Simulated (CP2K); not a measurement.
# CH3ClTe (SMILES ClC[TeH]) at PM3

We compute energy and forces of CH3ClTe. 

The results are computed with CP2K 2026.2.

2 further runs of the same task are left out: 1 that didn't finish, 1 set aside as unsound or not needed.

### 1 The system as given

CH3ClTe: 6 atoms, total charge 0, spin state singlet. SMILES: `ClC[TeH]`. The shape comes from GFN2-xTB, which is rough for such elements, and wasn't checked as a minimum. This is one conformer, not always the lowest.

Bond lengths: Cl1–C2 1.765 Å, C2–Te3 2.171 Å, C2–H4 1.083 Å, C2–H5 1.083 Å, Te3–H6 1.645 Å. Angles: Cl1–C2–Te3 107.4°, Cl1–C2–H4 108.1°, Cl1–C2–H5 108.1°, Te3–C2–H4 111.4°, Te3–C2–H5 111.1°, C2–Te3–H6 91.9°, H4–C2–H5 110.6°.

### 2 Energy and gradient at PM3

The input, molecule.inp:

```
&GLOBAL
  PROJECT molecule
  RUN_TYPE ENERGY_FORCE
  PRINT_LEVEL MEDIUM
&END GLOBAL

&FORCE_EVAL
  METHOD Quickstep
  &DFT
    CHARGE 0
    MULTIPLICITY 1
    &QS
      METHOD PM3
      EPS_DEFAULT 1.0E-10
      &SE
        &COULOMB
          CUTOFF [angstrom] 50
          RC_RANGE [angstrom] 0
        &END COULOMB
        &EXCHANGE
          CUTOFF [angstrom] 50
          RC_RANGE [angstrom] 0
        &END EXCHANGE
      &END SE
    &END QS
    &POISSON
      PERIODIC NONE
      POISSON_SOLVER ANALYTIC
    &END POISSON
    &SCF
      SCF_GUESS ATOMIC
      EPS_SCF 1.0E-06
      MAX_SCF 150
      &DIAGONALIZATION
        ALGORITHM STANDARD
      &END DIAGONALIZATION
      &MIXING
        METHOD DIRECT_P_MIXING
        ALPHA 0.4
      &END MIXING
    &END SCF
    &PRINT
      &MOMENTS
        PERIODIC F
        REFERENCE COM
        MAX_MOMENT 1
      &END MOMENTS
      &MO ON
        ENERGIES T
        OCCUPATION_NUMBERS T
        NDIGITS 6
        &EACH
          QS_SCF 0
        &END EACH
        ADD_LAST NUMERIC
      &END MO
      &HIRSHFELD OFF
      &END HIRSHFELD
    &END PRINT
  &END DFT
  &SUBSYS
    &CELL
      ABC [angstrom] 19.6 17.7 18.7
      PERIODIC NONE
    &END CELL
    &COORD
      Cl    -1.936890     0.035720    -0.839670
      C     -0.213650    -0.101990    -0.481320
      Te     0.061660     0.452030     1.600170
      H      0.087010    -1.126970    -0.659690
      H      0.321420     0.572010    -1.138570
      H      1.680450     0.169190     1.519070
    &END COORD
    &TOPOLOGY
      &CENTER_COORDINATES
      &END CENTER_COORDINATES
    &END TOPOLOGY
  &END SUBSYS
  &PRINT
    &FORCES ON
    &END FORCES
  &END PRINT
&END FORCE_EVAL
```

Command:

```bash
$ OMP_NUM_THREADS=1 cp2k.psmp -i molecule.inp > molecule.out 2>&1
```

Standard output:

```text
CP2K| version string:                                       CP2K version 2026.2
 CP2K| Input file name                                              molecule.inp

 GLOBAL| Basis set file name                                           BASIS_SET
 GLOBAL| Potential file name                                           POTENTIAL
 GLOBAL| Coordinate file name                                      __STD_INPUT__
 GLOBAL| Method name                                                        CP2K
 GLOBAL| Project name                                                   molecule
 GLOBAL| Run type                                                   ENERGY_FORCE
 GLOBAL| FFT library                                                       FFTW3
 GLOBAL| Diagonalization library                                       ScaLAPACK
 GLOBAL| Global print level                                               MEDIUM
 GLOBAL| Total number of message passing processes                             1
 GLOBAL| Number of threads for this process                                    1
 GLOBAL| CPU model name                                                  UNKNOWN

 CELL| Volume [angstrom^3]:                                          6487.404000
 CELL| Vector a [angstrom]:      19.600     0.000     0.000   |a| =    19.600000
 CELL| Vector b [angstrom]:       0.000    17.700     0.000   |b| =    17.700000
 CELL| Vector c [angstrom]:       0.000     0.000    18.700   |c| =    18.700000
 CELL| Angle (b,c), alpha [degree]:                                    90.000000
 CELL| Angle (a,c), beta  [degree]:                                    90.000000
 CELL| Angle (a,b), gamma [degree]:                                    90.000000
 CELL| Numerically orthorhombic:                                             YES
 CELL| Periodicity                                                          NONE

 GENERATE|  Preliminary Number of Bonds generated:                             0
 GENERATE|  Achieved consistency in connectivity generation.

                                   2008 - 2015

 SEMIEMPIRICAL|                             Coulomb Integral cutoff/taper values
 SEMIEMPIRICAL| Cutoff [a.u.]                                             94.486
 SEMIEMPIRICAL| Taper  [a.u.]                                             94.486
 SEMIEMPIRICAL| Range  [a.u.]                                              0.000

 SEMIEMPIRICAL|                            Exchange Integral cutoff/taper values
 SEMIEMPIRICAL| Cutoff [a.u.]                                             94.486
 SEMIEMPIRICAL| Taper  [a.u.]                                             94.486
 SEMIEMPIRICAL| Range  [a.u.]                                              0.000

 ATOMIC KIND INFORMATION

  1. Atomic kind: Cl                                    Number of atoms:       1

     Orbital Basis Set                                           Chlorine_STO-6G

       Number of orbital shell sets:                                           2
       Number of orbital shells:                                               2
       Number of primitive Cartesian functions:                               12
       Number of Cartesian basis functions:                                    4
       Number of spherical basis functions:                                    4
       Norm type:                                                              2

     AE Potential information for                                       Chlorine
       Gaussian exponent of the core charge distribution:               2.040608
       Electronic configuration (s p d ...):                       2   5   0   0

  2. Atomic kind: C                                     Number of atoms:       1

     Orbital Basis Set                                             Carbon_STO-6G

       Number of orbital shell sets:                                           2
       Number of orbital shells:                                               2
       Number of primitive Cartesian functions:                               12
       Number of Cartesian basis functions:                                    4
       Number of spherical basis functions:                                    4
       Norm type:                                                              2

     AE Potential information for                                         Carbon
       Gaussian exponent of the core charge distribution:               3.373250
       Electronic configuration (s p d ...):                       2   2   0   0

  3. Atomic kind: Te                                    Number of atoms:       1

     Orbital Basis Set                                          Tellurium_STO-6G

       Number of orbital shell sets:                                           2
       Number of orbital shells:                                               2
       Number of primitive Cartesian functions:                               12
       Number of Cartesian basis functions:                                    4
       Number of spherical basis functions:                                    4
       Norm type:                                                              2

     AE Potential information for                                      Tellurium
       Gaussian exponent of the core charge distribution:               1.081315
       Electronic configuration (s p d ...):                       2   4   0   0

  4. Atomic kind: H                                     Number of atoms:       3

     Orbital Basis Set                                           Hydrogen_STO-6G

       Number of orbital shell sets:                                           1
       Number of orbital shells:                                               1
       Number of primitive Cartesian functions:                                6
       Number of Cartesian basis functions:                                    1
       Number of spherical basis functions:                                    1
       Norm type:                                                              2

     AE Potential information for                                       Hydrogen
       Gaussian exponent of the core charge distribution:              12.500000
       Electronic configuration (s p d ...):                       1   0   0   0

 MOLECULE KIND INFORMATION

 All atoms are their own molecule, skipping detailed information

 TOTAL NUMBERS AND MAXIMUM NUMBERS

  Total number of            - Atomic kinds:                                   4
                             - Atoms:                                          6
                             - Shell sets:                                     9
                             - Shells:                                         9
                             - Primitive Cartesian functions:                 54
                             - Cartesian basis functions:                     15
                             - Spherical basis functions:                     15

  Maximum angular momentum of the orbital basis functions:                     1

 MODULE QUICKSTEP: ATOMIC COORDINATES IN ANGSTROM

   Atom Kind Element         X             Y             Z       Z(eff)     Mass
      1    1 Cl   17      7.991330      9.163200      8.279530   7.0000  35.4530
      2    2 C     6      9.714570      9.025490      8.637880   4.0000  12.0107
      3    3 Te   52      9.989880      9.579510     10.719370   6.0000 127.6000
      4    4 H     1     10.015230      8.000510      8.459510   1.0000   1.0079
      5    4 H     1     10.249640      9.699490      7.980630   1.0000   1.0079
      6    4 H     1     11.608670      9.296670     10.638270   1.0000   1.0079

 SCF PARAMETERS         Density guess:                                    ATOMIC
                        --------------------------------------------------------
                        max_scf:                                             150
                        max_scf_history:                                       0
                        max_diis:                                              4
                        --------------------------------------------------------
                        eps_scf:                                        1.00E-06
                        eps_scf_history:                                0.00E+00
                        eps_diis:                                       1.00E-01
                        eps_eigval:                                     1.00E-05
                        --------------------------------------------------------
                        level_shift [a.u.]:                             0.000000
                        --------------------------------------------------------
                        Mixing method:                           DIRECT_P_MIXING
                        --------------------------------------------------------
                        No outer SCF

 PW_GRID| Information for grid number                                          1
 PW_GRID| Cutoff [a.u.]                                                      1.0
 PW_GRID| spherical cutoff:                                                   NO
 PW_GRID|   Bounds   1             -9       8                Points:          18
 PW_GRID|   Bounds   2             -7       7                Points:          15
 PW_GRID|   Bounds   3             -7       7                Points:          15
 PW_GRID| Volume element (a.u.^3)   10.81         Volume (a.u.^3)     43779.1728
 PW_GRID| Grid span                                                    FULLSPACE

 POISSON| Solver                                                        ANALYTIC
 POISSON| Periodicity                                                       NONE

 Extrapolation method: initial_guess

 Number of electrons:                                                         20
 Number of occupied orbitals:                                                 10
 Number of molecular orbitals:                                                10

 Number of orbital functions:                                                 15
 Number of independent orbital functions:                                     15

 SCF WAVEFUNCTION OPTIMIZATION

  Step     Update method      Time    Convergence         Total energy    Change
  ------------------------------------------------------------------------------
     1 P_Mix/Diag. 0.40E+00    0.0     0.94401951       -20.9315441897 -2.09E+01
     2 P_Mix/Diag. 0.40E+00    0.0     0.57889280       -21.8966637480 -9.65E-01
     3 P_Mix/Diag. 0.40E+00    0.0     0.35005841       -22.6148085018 -7.18E-01
     4 P_Mix/Diag. 0.40E+00    0.0     0.21086521       -23.0988698828 -4.84E-01
     5 P_Mix/Diag. 0.40E+00    0.0     0.14378460       -23.4096852054 -3.11E-01
     6 P_Mix/Diag. 0.40E+00    0.0     0.11098528       -23.6041127436 -1.94E-01
     7 P_Mix/Diag. 0.40E+00    0.0     0.08556577       -23.7239530655 -1.20E-01
     8 DIIS/Diag.  0.77E-02    0.0     0.12372775       -23.7971913307 -7.32E-02
     9 P_Mix/Diag. 0.40E+00    0.0     0.00195201       -23.9101140337 -1.13E-01
    10 DIIS/Diag.  0.65E-04    0.0     0.00120608       -23.9101148512 -8.17E-07
    11 DIIS/Diag.  0.15E-03    0.0     0.00020518       -23.9101163999 -1.55E-06
    12 DIIS/Diag.  0.14E-03    0.0     0.00027534       -23.9101163588  4.11E-08
    13 DIIS/Diag.  0.12E-03    0.0     0.00026355       -23.9101163852 -2.64E-08
    14 DIIS/Diag.  0.20E-03    0.0     0.00069086       -23.9101161941  1.91E-07
    15 DIIS/Diag.  0.57E-05    0.0     0.00002429       -23.9101165011 -3.07E-07
    16 DIIS/Diag.  0.36E-05    0.0     0.00001434       -23.9101165015 -4.60E-10
    17 DIIS/Diag.  0.21E-05    0.0     0.00001209       -23.9101165017 -1.35E-10
    18 DIIS/Diag.  0.80E-06    0.0     0.00000327       -23.9101165017 -4.65E-11
    19 DIIS/Diag.  0.49E-06    0.0     0.00000256       -23.9101165017 -5.09E-12
    20 DIIS/Diag.  0.25E-06    0.0     0.00000053       -23.9101165017 -2.35E-12

  *** SCF run converged in    20 steps ***

  Core-core repulsion energy [eV]:                            834.85931434773124
  Core Hamiltonian energy [eV]:                              -984.51296969704356
  Two-electron integral energy [eV]:                        -1001.94740566857990
  Electronic energy [eV]:                                   -1485.48667253133362

  Total energy [eV]:                                         -650.62735818360238

  Atomic reference energy [eV]:                               651.22321884662620
  Heat of formation [kcal/mol]:                                13.74087440949389

 MO| EIGENVALUES AND OCCUPATION NUMBERS
 MO|
 MO|  Index      Eigenvalue [a.u.]        Eigenvalue [eV]             Occupation
 MO|      1              -2.035638             -55.392528               2.000000
 MO|      2              -0.991603             -26.982893               2.000000
 MO|      3              -0.568501             -15.469704               2.000000
 MO|      4              -0.548785             -14.933198               2.000000
 MO|      5              -0.497654             -13.541858               2.000000
 MO|      6              -0.472184             -12.848792               2.000000
 MO|      7              -0.390152             -10.616565               2.000000
 MO|      8              -0.385784             -10.497712               2.000000
 MO|      9              -0.372322             -10.131398               2.000000
 MO|     10              -0.328014              -8.925722               2.000000
 MO| Sum:                                                              20.000000
 MO| E(Fermi):           -0.328014 a.u.         -8.925722 eV

 POPULATION ANALYSIS

  # Atom   Element   Kind        Atomic population                    Net charge
       1      Cl        1                 7.025612                     -0.025612
       2      C         2                 4.269415                     -0.269415
       3      Te        3                 5.775895                      0.224105
       4      H         4                 0.920750                      0.079250
       5      H         4                 0.920881                      0.079119
       6      H         4                 1.087447                     -0.087447
 # Total charge                          20.000000                      0.000000

 SE_DIPOLE| Dipole type                                             non-periodic
 SE_DIPOLE| Moment [a.u.]          -0.32161913      -0.04155671      -0.29065095
 SE_DIPOLE| Moment [Debye]         -0.81747421      -0.10562662      -0.73876095
 SE_DIPOLE| Derivative [a.u.]       0.00000000       0.00000000       0.00000000

 ENERGY| Total FORCE_EVAL ( QS ) energy [hartree]            -23.910116501732023

 FORCES| Atomic forces [hartree/bohr]
 FORCES|   Atom     x               y               z               |f|
 FORCES|      1  6.25141864E-03  1.78521225E-03  9.40687760E-03   1.14348836E-02
 FORCES|      2 -1.51579883E-02  6.15882264E-05 -7.30155741E-03   1.68250154E-02
 FORCES|      3 -1.32397150E-02  2.55073858E-03  2.18138776E-03   1.36585055E-02
 FORCES|      4  5.47531132E-03 -6.24935351E-03 -1.47387067E-03   8.43834985E-03
 FORCES|      5  6.84753737E-03  2.98859830E-03 -4.23514981E-03   8.58818850E-03
 FORCES|      6  9.82343599E-03 -1.13678385E-03  1.42231253E-03   9.99075298E-03
 FORCES| Sum     0.00000000E+00  5.20417043E-17  1.94289029E-16
 FORCES| Total atomic force                                       2.01138176E-16

 MEMORY| Estimated peak process memory [MiB]                                 138

 -------------------------------------------------------------------------------
 ----                             MULTIGRID INFO                            ----
 -------------------------------------------------------------------------------
 total grid count     :          1806              cutoff [a.u.]            1.00

 -------------------------------------------------------------------------------
 -                                                                             -
 -                                T I M I N G                                  -
 -                                                                             -
 -------------------------------------------------------------------------------
 SUBROUTINE                       CALLS  ASD         SELF TIME        TOTAL TIME
                                MAXIMUM       AVERAGE  MAXIMUM  AVERAGE  MAXIMUM
 CP2K                                 1  1.0    0.002    0.002    0.027    0.027
 qs_forces                            1  2.0    0.000    0.000    0.021    0.021
 qs_energies                          1  3.0    0.000    0.000    0.020    0.020
 scf_env_do_scf                       1  4.0    0.000    0.000    0.019    0.019
 scf_env_do_scf_inner_loop           20  5.0    0.000    0.000    0.019    0.019
 qs_scf_new_mos                      20  6.0    0.000    0.000    0.014    0.014
 calculate_dm_sparse                 20  7.0    0.000    0.000    0.010    0.010
 cp_dbcsr_plus_fm_fm_t               20  8.0    0.000    0.000    0.010    0.010
 dbcsr_multiply_generic              20  9.0    0.000    0.000    0.008    0.008
 multiply_cannon                     20 10.0    0.004    0.004    0.005    0.005
 rebuild_ks_matrix                   21  6.9    0.000    0.000    0.004    0.004
 build_se_fock_matrix                21  7.9    0.000    0.000    0.004    0.004
 qs_ks_update_qs_env                 20  6.0    0.000    0.000    0.004    0.004
 build_fock_matrix_coulomb           21  8.9    0.001    0.001    0.003    0.003
 qs_init_subsys                       1  2.0    0.000    0.000    0.003    0.003
 -------------------------------------------------------------------------------

 -------------------------------------------------------------------------------
```

It took 0.22 s on 1 thread of Arm Neoverse V2, shared host.

### 3 What came out

At PM3:

```
                                 quantity          value
                             total energy   -23.91012 Eh
                            dipole moment         1.11 D
                              HOMO energy       -8.93 eV
heat of formation at this unrelaxed shape  13.7 kcal/mol
                 largest force on an atom     0.865 eV/Å
```

**Reading.** The largest force is 0.87 eV/Å: the shape isn't a stationary point for this species at this level.
